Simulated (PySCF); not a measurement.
# BrH4NO, a complex of two parts: interaction energy and NMR shifts, part 3 of 4

PySCF 2.14.0. Atoms count from 0, parts from 1.

### Step 13. Counterpoise and decomposition: 1.63 Å

The job: settings as JSON, then the geometry in Å.

```
{"job": {"kind": "inter", "xc": "B3LYP", "basis": "def2-TZVPD", "disp": "d4"}, "charge": 0, "multiplicity": 1, "parts": [{"atoms": "0-1", "charge": 0, "multiplicity": 1}, {"atoms": "2-6", "charge": 0, "multiplicity": 1}]}
Br     0.667519     0.316181    -0.503574
H     -0.478648    -0.370980     0.050620
O     -1.833116    -1.067574     0.641135
N     -1.730711    -2.304958     1.286012
H     -2.724330    -0.704096     0.722727
H     -2.385337    -2.951305     0.849300
H     -1.983953    -2.183920     2.265011
```

With the program's defaults for keys left out, this is: B3LYP-D4/def2-TZVPD interaction energy, counterpoise and uncorrected, gas phase.

The log of the run:

```text
part 1, own basis, geometry of the cluster: E = -2574.7897394284 (as before)

part 2, own basis, geometry of the cluster
coarse grid: 4008 points
cycle   1  E = -131.7100752235  dE =  1.460e-01  |g| = 5.968e-01  |ddm| = 1.485e+00
cycle   2  E = -131.6037129639  dE =  1.064e-01  |g| = 9.730e-01  |ddm| = 1.105e+00
cycle   3  E = -131.7757234785  dE = -1.720e-01  |g| = 8.426e-02  |ddm| = 6.243e-01
cycle   4  E = -131.7767540932  dE = -1.031e-03  |g| = 3.515e-02  |ddm| = 7.010e-02
cycle   5  E = -131.7769698331  dE = -2.157e-04  |g| = 1.158e-02  |ddm| = 3.704e-02
cycle   6  E = -131.7769956514  dE = -2.582e-05  |g| = 4.035e-04  |ddm| = 6.254e-03
cycle   7  E = -131.7769956860  dE = -3.455e-08  |g| = 7.617e-05  |ddm| = 4.514e-04
final grid: 38320 points
cycle   8  E = -131.7735157177  dE = -2.034e-05  |g| = 4.310e-03  |ddm| = 2.090e-02
cycle   9  E = -131.7735118435  dE =  3.874e-06  |g| = 6.150e-03  |ddm| = 8.672e-03
cycle  10  E = -131.7735194022  dE = -7.559e-06  |g| = 3.461e-04  |ddm| = 5.188e-03
cycle  11  E = -131.7735194114  dE = -9.239e-09  |g| = 2.525e-04  |ddm| = 2.561e-04
cycle  12  E = -131.7735194216  dE = -1.015e-08  |g| = 4.592e-05  |ddm| = 1.290e-04
cycle  13  E = -131.7735194220  dE = -3.949e-10  |g| = 4.110e-06  |ddm| = 2.865e-05
converged SCF energy = -131.7735194220

part 1, own basis, relaxed alone: E = -2574.7899494774 (as before)

part 2, own basis, relaxed alone: E = -131.7737896987 (as before)

cluster
final grid: 56768 points
cycle   1  E = -2706.5668201954  dE = -1.852e-02  |g| = 5.256e-02  |ddm| = 4.762e-01
cycle   2  E = -2706.5665777402  dE =  2.425e-04  |g| = 6.985e-02  |ddm| = 9.181e-02
cycle   3  E = -2706.5675567795  dE = -9.790e-04  |g| = 1.272e-02  |ddm| = 4.557e-02
cycle   4  E = -2706.5675826127  dE = -2.583e-05  |g| = 3.865e-03  |ddm| = 9.466e-03
cycle   5  E = -2706.5675852154  dE = -2.603e-06  |g| = 1.619e-03  |ddm| = 4.507e-03
cycle   6  E = -2706.5675856642  dE = -4.488e-07  |g| = 3.716e-04  |ddm| = 1.339e-03
cycle   7  E = -2706.5675856931  dE = -2.888e-08  |g| = 6.235e-05  |ddm| = 3.960e-04
cycle   8  E = -2706.5675856938  dE = -7.822e-10  |g| = 8.655e-06  |ddm| = 5.305e-05
converged SCF energy = -2706.5675856938

part 1 in the basis of the cluster
final grid: 56768 points
cycle   1  E = -2574.7899300199  dE = -1.998e-04  |g| = 8.504e-04  |ddm| = 2.485e-01
cycle   2  E = -2574.7899301523  dE = -1.323e-07  |g| = 5.388e-04  |ddm| = 6.462e-03
cycle   3  E = -2574.7899301834  dE = -3.113e-08  |g| = 1.524e-04  |ddm| = 4.671e-04
cycle   4  E = -2574.7899301878  dE = -4.394e-09  |g| = 2.908e-05  |ddm| = 1.662e-04
cycle   5  E = -2574.7899301881  dE = -2.660e-10  |g| = 2.125e-06  |ddm| = 3.245e-05
converged SCF energy = -2574.7899301881

part 2 in the basis of the cluster
final grid: 56768 points
cycle   1  E = -131.7736191735  dE = -1.010e-04  |g| = 7.209e-04  |ddm| = 2.445e-01
cycle   2  E = -131.7736194520  dE = -2.786e-07  |g| = 4.503e-04  |ddm| = 1.309e-02
cycle   3  E = -131.7736194769  dE = -2.484e-08  |g| = 2.917e-04  |ddm| = 1.205e-03
cycle   4  E = -131.7736194924  dE = -1.550e-08  |g| = 4.579e-05  |ddm| = 2.383e-04
cycle   5  E = -131.7736194927  dE = -3.046e-10  |g| = 1.970e-05  |ddm| = 3.363e-05
converged SCF energy = -131.7736194927

Interaction energy (kcal/mol)
  counterpoise       -3.897
  uncorrected        -4.086
  dispersion part    -1.364
  deformation         0.302
  binding            -3.595

Decomposition of the uncorrected value (kcal/mol)
  electrostatic     -15.621
  Pauli              24.999
  orbital           -12.099
  dispersion         -1.364

Charge of each part in the cluster: -0.070 0.070
```

It took 15 s on 1 thread of Arm Neoverse N1, shared host; peak memory 0.58 GiB.

In short: -3.90 kcal/mol with counterpoise, basis-set superposition error 0.19.

### Step 14. Nuclear shieldings: PBE0/pcSseg-1, 1.63 Å

The job: settings as JSON, then the geometry in Å.

```
{"job": {"kind": "nmr", "xc": "PBE0", "basis": "pcSseg-1", "pop": false}, "charge": 0, "multiplicity": 1, "parts": [{"atoms": "0-1", "charge": 0, "multiplicity": 1}, {"atoms": "2-6", "charge": 0, "multiplicity": 1}]}
Br     0.667519     0.316181    -0.503574
H     -0.478648    -0.370980     0.050620
O     -1.833116    -1.067574     0.641135
N     -1.730711    -2.304958     1.286012
H     -2.724330    -0.704096     0.722727
H     -2.385337    -2.951305     0.849300
H     -1.983953    -2.183920     2.265011
```

Level: GIAO PBE0/pcSseg-1 NMR shielding, non-relativistic, gas phase.

The log of the run:

```text
coarse grid: 27520 points
cycle   1  E = -2705.6916163991  dE = -1.073e+00  |g| = 8.069e-01  |ddm| = 2.147e+00
cycle   2  E = -2705.6833951625  dE =  8.221e-03  |g| = 6.299e-01  |ddm| = 6.122e-01
cycle   3  E = -2705.7312095494  dE = -4.781e-02  |g| = 2.400e-01  |ddm| = 4.449e-01
cycle   4  E = -2705.7407165816  dE = -9.507e-03  |g| = 3.306e-02  |ddm| = 1.407e-01
cycle   5  E = -2705.7408789534  dE = -1.624e-04  |g| = 1.104e-02  |ddm| = 2.387e-02
cycle   6  E = -2705.7409026882  dE = -2.373e-05  |g| = 1.500e-03  |ddm| = 6.968e-03
cycle   7  E = -2705.7409031508  dE = -4.626e-07  |g| = 3.665e-04  |ddm| = 1.458e-03
final grid: 56768 points
cycle   8  E = -2705.7409025168  dE = -1.179e-08  |g| = 3.205e-04  |ddm| = 6.307e-04
cycle   9  E = -2705.7409025172  dE = -4.111e-10  |g| = 3.246e-04  |ddm| = 5.334e-04
cycle  10  E = -2705.7409025440  dE = -2.686e-08  |g| = 3.842e-05  |ddm| = 2.686e-04
cycle  11  E = -2705.7409025443  dE = -2.710e-10  |g| = 2.415e-06  |ddm| = 2.559e-05
converged SCF energy = -2705.7409025443

GIAO shielding tensors (ppm)
atom      isotropic    diamagn.    paramagn.     s11        s22        s33       span
  0 Br    2738.510    3124.195    -385.685   2529.120   2560.188   3126.222    597.101
  1 H       23.720      24.830      -1.110      8.319      8.823     54.018     45.699
  2 O      250.551     391.749    -141.198    217.723    242.602    291.327     73.603
  3 N      134.624     301.545    -166.921     43.001    104.685    256.188    213.187
  4 H       28.300      31.832      -3.532     18.230     27.509     39.160     20.930
  5 H       26.583      26.322       0.261     21.454     23.748     34.547     13.093
  6 H       26.593      26.635      -0.042     21.495     23.757     34.526     13.031
```

Run time: 5.7 s. Hardware: 1 thread of Arm Neoverse N1, shared host; peak memory 0.44 GiB.

In short: σ Br0 2739, O2 250.6, N3 134.6, H1 23.72, H5 26.58 ppm.

### Step 15. Counterpoise and decomposition: 2.72 Å

The job: settings as JSON, then the geometry in Å.

```
{"job": {"kind": "inter", "xc": "B3LYP", "basis": "def2-TZVPD", "disp": "d4"}, "charge": 0, "multiplicity": 1, "parts": [{"atoms": "0-1", "charge": 0, "multiplicity": 1}, {"atoms": "2-6", "charge": 0, "multiplicity": 1}]}
Br     0.667519     0.316181    -0.503574
H     -0.478648    -0.370980     0.050620
O     -2.736094    -1.531970     1.034812
N     -2.633689    -2.769354     1.679689
H     -3.627308    -1.168492     1.116404
H     -3.288315    -3.415700     1.242977
H     -2.886931    -2.648316     2.658688
```

With the program's defaults for keys left out, this is: B3LYP-D4/def2-TZVPD interaction energy, counterpoise and uncorrected, gas phase.

The log of the run:

```text
part 1, own basis, geometry of the cluster: E = -2574.7897394284 (as before)

part 2, own basis, geometry of the cluster: E = -131.7735194220 (as before)

part 1, own basis, relaxed alone: E = -2574.7899494774 (as before)

part 2, own basis, relaxed alone: E = -131.7737896987 (as before)

cluster
final grid: 56768 points
cycle   1  E = -2706.5670682071  dE = -9.047e-04  |g| = 1.874e-02  |ddm| = 2.844e-01
cycle   2  E = -2706.5670466115  dE =  2.160e-05  |g| = 2.248e-02  |ddm| = 3.437e-02
cycle   3  E = -2706.5671855699  dE = -1.390e-04  |g| = 2.633e-03  |ddm| = 1.600e-02
cycle   4  E = -2706.5671864178  dE = -8.478e-07  |g| = 1.153e-03  |ddm| = 1.798e-03
cycle   5  E = -2706.5671866474  dE = -2.296e-07  |g| = 2.960e-04  |ddm| = 6.574e-04
cycle   6  E = -2706.5671866601  dE = -1.271e-08  |g| = 4.952e-05  |ddm| = 2.272e-04
cycle   7  E = -2706.5671866605  dE = -3.788e-10  |g| = 1.005e-05  |ddm| = 4.395e-05
converged SCF energy = -2706.5671866605

part 1 in the basis of the cluster
final grid: 56768 points
cycle   1  E = -2574.7898665023  dE = -1.307e-04  |g| = 5.740e-04  |ddm| = 2.119e-01
cycle   2  E = -2574.7898665742  dE = -7.193e-08  |g| = 3.511e-04  |ddm| = 5.053e-03
cycle   3  E = -2574.7898665858  dE = -1.155e-08  |g| = 1.045e-04  |ddm| = 3.177e-04
cycle   4  E = -2574.7898665876  dE = -1.846e-09  |g| = 2.008e-05  |ddm| = 1.147e-04
cycle   5  E = -2574.7898665877  dE = -1.296e-10  |g| = 1.735e-06  |ddm| = 2.092e-05
converged SCF energy = -2574.7898665877

part 2 in the basis of the cluster
final grid: 56768 points
cycle   1  E = -131.7735739288  dE = -5.506e-05  |g| = 5.119e-04  |ddm| = 1.718e-01
cycle   2  E = -131.7735740886  dE = -1.597e-07  |g| = 2.893e-04  |ddm| = 7.926e-03
cycle   3  E = -131.7735740968  dE = -8.250e-09  |g| = 2.156e-04  |ddm| = 6.874e-04
cycle   4  E = -131.7735741054  dE = -8.524e-09  |g| = 2.964e-05  |ddm| = 1.642e-04
cycle   5  E = -131.7735741055  dE = -1.287e-10  |g| = 1.247e-05  |ddm| = 2.307e-05
converged SCF energy = -131.7735741055

Interaction energy (kcal/mol)
  counterpoise       -2.863
  uncorrected        -2.980
  dispersion part    -0.512
  deformation         0.302
  binding            -2.561

Decomposition of the uncorrected value (kcal/mol)
  electrostatic      -2.329
  Pauli               0.503
  orbital            -0.642
  dispersion         -0.512

Charge of each part in the cluster: -0.006 0.006
```

Wall time 12 s (1 thread of Arm Neoverse N1, shared host); peak memory 0.57 GiB.

In short: -2.86 kcal/mol with counterpoise, basis-set superposition error 0.12.

### Step 16. Shielding tensors: PBE0/pcSseg-1, 2.72 Å

The job: settings as JSON, then the geometry in Å.

```
{"job": {"kind": "nmr", "xc": "PBE0", "basis": "pcSseg-1", "pop": false}, "charge": 0, "multiplicity": 1, "parts": [{"atoms": "0-1", "charge": 0, "multiplicity": 1}, {"atoms": "2-6", "charge": 0, "multiplicity": 1}]}
Br     0.667519     0.316181    -0.503574
H     -0.478648    -0.370980     0.050620
O     -2.736094    -1.531970     1.034812
N     -2.633689    -2.769354     1.679689
H     -3.627308    -1.168492     1.116404
H     -3.288315    -3.415700     1.242977
H     -2.886931    -2.648316     2.658688
```

With the program's defaults for keys left out, this is: GIAO PBE0/pcSseg-1 NMR shielding, non-relativistic, gas phase.

The log of the run:

```text
coarse grid: 27520 points
cycle   1  E = -2705.6737623024  dE = -1.119e+00  |g| = 8.543e-01  |ddm| = 2.119e+00
cycle   2  E = -2705.6530316429  dE =  2.073e-02  |g| = 7.394e-01  |ddm| = 7.424e-01
cycle   3  E = -2705.7284106957  dE = -7.538e-02  |g| = 2.317e-01  |ddm| = 5.054e-01
cycle   4  E = -2705.7369340165  dE = -8.523e-03  |g| = 3.912e-02  |ddm| = 1.207e-01
cycle   5  E = -2705.7371454525  dE = -2.114e-04  |g| = 1.201e-02  |ddm| = 2.615e-02
cycle   6  E = -2705.7371730782  dE = -2.763e-05  |g| = 1.766e-03  |ddm| = 7.373e-03
cycle   7  E = -2705.7371735890  dE = -5.108e-07  |g| = 3.427e-04  |ddm| = 1.488e-03
final grid: 56768 points
cycle   8  E = -2705.7371735465  dE = -1.282e-08  |g| = 2.832e-04  |ddm| = 5.348e-04
cycle   9  E = -2705.7371735477  dE = -1.123e-09  |g| = 2.752e-04  |ddm| = 4.080e-04
cycle  10  E = -2705.7371735629  dE = -1.521e-08  |g| = 3.207e-05  |ddm| = 1.963e-04
cycle  11  E = -2705.7371735630  dE = -1.610e-10  |g| = 3.852e-06  |ddm| = 2.216e-05
converged SCF energy = -2705.7371735630

GIAO shielding tensors (ppm)
atom      isotropic    diamagn.    paramagn.     s11        s22        s33       span
  0 Br    2591.028    3123.021    -531.993   2322.359   2323.429   3127.296    804.937
  1 H       29.195      27.756       1.439     19.320     19.519     48.746     29.426
  2 O      263.934     392.961    -129.027    228.206    232.338    331.260    103.054
  3 N      135.962     299.753    -163.791     45.586    107.468    254.832    209.246
  4 H       29.213      32.345      -3.132     19.569     28.012     40.058     20.490
  5 H       26.775      25.668       1.107     21.747     24.379     34.200     12.453
  6 H       26.786      26.022       0.764     21.823     24.390     34.144     12.321
```

Wall time 5.4 s (1 thread of Arm Neoverse N1, shared host); peak memory 0.43 GiB.

In short: σ Br0 2591, O2 263.9, N3 136.0, H5 26.78, H6 26.79 ppm.

### Step 17. Counterpoise and decomposition: 1.54 Å

The job: settings as JSON, then the geometry in Å.

```
{"job": {"kind": "inter", "xc": "B3LYP", "basis": "def2-TZVPD", "disp": "d4"}, "charge": 0, "multiplicity": 1, "parts": [{"atoms": "0-1", "charge": 0, "multiplicity": 1}, {"atoms": "2-6", "charge": 0, "multiplicity": 1}]}
Br     0.667519     0.316181    -0.503574
H     -0.478648    -0.370980     0.050620
O     -1.757867    -1.028874     0.608329
N     -1.655462    -2.266258     1.253206
H     -2.649081    -0.665396     0.689921
H     -2.310088    -2.912605     0.816494
H     -1.908704    -2.145220     2.232205
```

Method: B3LYP-D4/def2-TZVPD interaction energy, counterpoise and uncorrected, gas phase.

The log of the run:

```text
part 1, own basis, geometry of the cluster: E = -2574.7897394284 (as before)

part 2, own basis, geometry of the cluster: E = -131.7735194220 (as before)

part 1, own basis, relaxed alone: E = -2574.7899494774 (as before)

part 2, own basis, relaxed alone: E = -131.7737896987 (as before)

cluster
final grid: 56768 points
cycle   1  E = -2706.5644440084  dE = -2.501e-02  |g| = 6.179e-02  |ddm| = 5.239e-01
cycle   2  E = -2706.5640844987  dE =  3.595e-04  |g| = 8.341e-02  |ddm| = 1.071e-01
cycle   3  E = -2706.5654289077  dE = -1.344e-03  |g| = 1.461e-02  |ddm| = 5.298e-02
cycle   4  E = -2706.5654633958  dE = -3.449e-05  |g| = 4.350e-03  |ddm| = 1.115e-02
cycle   5  E = -2706.5654665137  dE = -3.118e-06  |g| = 2.028e-03  |ddm| = 5.361e-03
cycle   6  E = -2706.5654672425  dE = -7.288e-07  |g| = 3.799e-04  |ddm| = 1.666e-03
cycle   7  E = -2706.5654672716  dE = -2.914e-08  |g| = 7.625e-05  |ddm| = 4.116e-04
cycle   8  E = -2706.5654672728  dE = -1.140e-09  |g| = 7.229e-06  |ddm| = 6.334e-05
cycle   9  E = -2706.5654672728  dE = -3.411e-11  |g| = 2.768e-06  |ddm| = 1.103e-05
converged SCF energy = -2706.5654672728

part 1 in the basis of the cluster
final grid: 56768 points
cycle   1  E = -2574.7899538712  dE = -2.240e-04  |g| = 9.055e-04  |ddm| = 2.654e-01
cycle   2  E = -2574.7899540173  dE = -1.461e-07  |g| = 5.725e-04  |ddm| = 7.537e-03
cycle   3  E = -2574.7899540543  dE = -3.706e-08  |g| = 1.661e-04  |ddm| = 5.177e-04
cycle   4  E = -2574.7899540597  dE = -5.370e-09  |g| = 2.991e-05  |ddm| = 1.889e-04
cycle   5  E = -2574.7899540600  dE = -2.910e-10  |g| = 2.018e-06  |ddm| = 3.504e-05
converged SCF energy = -2574.7899540600

part 2 in the basis of the cluster
final grid: 56768 points
cycle   1  E = -131.7736255842  dE = -1.073e-04  |g| = 7.457e-04  |ddm| = 2.495e-01
cycle   2  E = -131.7736258737  dE = -2.895e-07  |g| = 4.585e-04  |ddm| = 1.333e-02
cycle   3  E = -131.7736258990  dE = -2.528e-08  |g| = 3.016e-04  |ddm| = 1.246e-03
cycle   4  E = -131.7736259156  dE = -1.661e-08  |g| = 4.682e-05  |ddm| = 2.395e-04
cycle   5  E = -131.7736259159  dE = -3.178e-10  |g| = 2.029e-05  |ddm| = 3.417e-05
converged SCF energy = -131.7736259159

Interaction energy (kcal/mol)
  counterpoise       -2.630
  uncorrected        -2.838
  dispersion part    -1.445
  deformation         0.302
  binding            -2.328

Decomposition of the uncorrected value (kcal/mol)
  electrostatic     -19.544
  Pauli              34.485
  orbital           -16.333
  dispersion         -1.445

Charge of each part in the cluster: -0.086 0.086
```

It took 14 s on 1 thread of Arm Neoverse N1, shared host; peak memory 0.58 GiB.

Counterpoise interaction energy: -2.63 kcal/mol.

### Step 18. NMR shieldings: PBE0/pcSseg-1, 1.54 Å

The job: settings as JSON, then the geometry in Å.

```
{"job": {"kind": "nmr", "xc": "PBE0", "basis": "pcSseg-1", "pop": false}, "charge": 0, "multiplicity": 1, "parts": [{"atoms": "0-1", "charge": 0, "multiplicity": 1}, {"atoms": "2-6", "charge": 0, "multiplicity": 1}]}
Br     0.667519     0.316181    -0.503574
H     -0.478648    -0.370980     0.050620
O     -1.757867    -1.028874     0.608329
N     -1.655462    -2.266258     1.253206
H     -2.649081    -0.665396     0.689921
H     -2.310088    -2.912605     0.816494
H     -1.908704    -2.145220     2.232205
```

With the program's defaults for keys left out, this is: GIAO PBE0/pcSseg-1 NMR shielding, non-relativistic, gas phase.

The log of the run:

```text
coarse grid: 27520 points
cycle   1  E = -2705.6918501202  dE = -1.053e+00  |g| = 7.970e-01  |ddm| = 2.151e+00
cycle   2  E = -2705.6874844107  dE =  4.366e-03  |g| = 6.007e-01  |ddm| = 5.939e-01
cycle   3  E = -2705.7294078428  dE = -4.192e-02  |g| = 2.396e-01  |ddm| = 4.258e-01
cycle   4  E = -2705.7389091860  dE = -9.501e-03  |g| = 3.172e-02  |ddm| = 1.423e-01
cycle   5  E = -2705.7390622055  dE = -1.530e-04  |g| = 1.074e-02  |ddm| = 2.342e-02
cycle   6  E = -2705.7390847890  dE = -2.258e-05  |g| = 1.429e-03  |ddm| = 6.814e-03
cycle   7  E = -2705.7390852251  dE = -4.361e-07  |g| = 3.708e-04  |ddm| = 1.430e-03
final grid: 56768 points
cycle   8  E = -2705.7390849801  dE = -1.097e-08  |g| = 3.304e-04  |ddm| = 6.273e-04
cycle   9  E = -2705.7390849799  dE =  1.619e-10  |g| = 3.401e-04  |ddm| = 5.584e-04
cycle  10  E = -2705.7390850095  dE = -2.957e-08  |g| = 3.945e-05  |ddm| = 2.831e-04
cycle  11  E = -2705.7390850098  dE = -2.747e-10  |g| = 2.593e-06  |ddm| = 2.613e-05
converged SCF energy = -2705.7390850098

GIAO shielding tensors (ppm)
atom      isotropic    diamagn.    paramagn.     s11        s22        s33       span
  0 Br    2763.743    3124.422    -360.679   2563.625   2602.237   3125.367    561.742
  1 H       22.351      24.039      -1.688      5.745      6.243     55.066     49.321
  2 O      247.737     392.010    -144.273    217.063    243.348    282.799     65.736
  3 N      134.643     301.726    -167.083     43.044    104.407    256.479    213.435
  4 H       28.113      31.788      -3.675     18.041     27.366     38.934     20.893
  5 H       26.554      26.367       0.187     21.417     23.662     34.582     13.166
  6 H       26.564      26.676      -0.113     21.453     23.670     34.568     13.115
```

Run time: 5.7 s. Hardware: 1 thread of Arm Neoverse N1, shared host; peak memory 0.44 GiB.

In short: σ Br0 2764, O2 247.7, N3 134.6, H1 22.35, H5 26.55 ppm.

### Step 19. Interaction energy: 1.45 Å

The job: settings as JSON, then the geometry in Å.

```
{"job": {"kind": "inter", "xc": "B3LYP", "basis": "def2-TZVPD", "disp": "d4"}, "charge": 0, "multiplicity": 1, "parts": [{"atoms": "0-1", "charge": 0, "multiplicity": 1}, {"atoms": "2-6", "charge": 0, "multiplicity": 1}]}
Br     0.667519     0.316181    -0.503574
H     -0.478648    -0.370980     0.050620
O     -1.682619    -0.990174     0.575522
N     -1.580214    -2.227558     1.220399
H     -2.573833    -0.626696     0.657114
H     -2.234840    -2.873905     0.783687
H     -1.833456    -2.106520     2.199398
```

Method: B3LYP-D4/def2-TZVPD interaction energy, counterpoise and uncorrected, gas phase.

The log of the run:

```text
part 1, own basis, geometry of the cluster: E = -2574.7897394284 (as before)

part 2, own basis, geometry of the cluster: E = -131.7735194220 (as before)

part 1, own basis, relaxed alone: E = -2574.7899494774 (as before)

part 2, own basis, relaxed alone: E = -131.7737896987 (as before)

cluster
final grid: 56768 points
cycle   1  E = -2706.5607824334  dE = -3.392e-02  |g| = 7.237e-02  |ddm| = 5.851e-01
cycle   2  E = -2706.5603118489  dE =  4.706e-04  |g| = 9.775e-02  |ddm| = 1.248e-01
cycle   3  E = -2706.5621076036  dE = -1.796e-03  |g| = 1.703e-02  |ddm| = 6.114e-02
cycle   4  E = -2706.5621549145  dE = -4.731e-05  |g| = 4.910e-03  |ddm| = 1.328e-02
cycle   5  E = -2706.5621585967  dE = -3.682e-06  |g| = 2.532e-03  |ddm| = 6.224e-03
cycle   6  E = -2706.5621597558  dE = -1.159e-06  |g| = 3.757e-04  |ddm| = 2.050e-03
cycle   7  E = -2706.5621597820  dE = -2.621e-08  |g| = 9.504e-05  |ddm| = 4.276e-04
cycle   8  E = -2706.5621597837  dE = -1.673e-09  |g| = 7.180e-06  |ddm| = 7.683e-05
cycle   9  E = -2706.5621597837  dE = -2.410e-11  |g| = 1.284e-06  |ddm| = 1.107e-05
converged SCF energy = -2706.5621597837

part 1 in the basis of the cluster
final grid: 56768 points
cycle   1  E = -2574.7899926350  dE = -2.631e-04  |g| = 1.007e-03  |ddm| = 2.888e-01
cycle   2  E = -2574.7899928111  dE = -1.761e-07  |g| = 6.195e-04  |ddm| = 9.099e-03
cycle   3  E = -2574.7899928577  dE = -4.657e-08  |g| = 1.961e-04  |ddm| = 6.066e-04
cycle   4  E = -2574.7899928654  dE = -7.760e-09  |g| = 3.153e-05  |ddm| = 2.274e-04
cycle   5  E = -2574.7899928657  dE = -3.265e-10  |g| = 1.928e-06  |ddm| = 3.944e-05
converged SCF energy = -2574.7899928657

part 2 in the basis of the cluster
final grid: 56768 points
cycle   1  E = -131.7736339418  dE = -1.155e-04  |g| = 7.796e-04  |ddm| = 2.544e-01
cycle   2  E = -131.7736342442  dE = -3.024e-07  |g| = 4.648e-04  |ddm| = 1.348e-02
cycle   3  E = -131.7736342692  dE = -2.492e-08  |g| = 3.155e-04  |ddm| = 1.290e-03
cycle   4  E = -131.7736342874  dE = -1.823e-08  |g| = 4.802e-05  |ddm| = 2.374e-04
cycle   5  E = -131.7736342877  dE = -3.323e-10  |g| = 2.091e-05  |ddm| = 3.492e-05
converged SCF energy = -131.7736342877

Interaction energy (kcal/mol)
  counterpoise       -0.603
  uncorrected        -0.841
  dispersion part    -1.523
  deformation         0.302
  binding            -0.301

Decomposition of the uncorrected value (kcal/mol)
  electrostatic     -24.549
  Pauli              47.380
  orbital           -22.148
  dispersion         -1.523

Charge of each part in the cluster: -0.104 0.104
```

It took 14 s on 1 thread of Arm Neoverse N1, shared host; peak memory 0.57 GiB.

In short: -0.60 kcal/mol with counterpoise, basis-set superposition error 0.24.

[end of part 3 of 4]
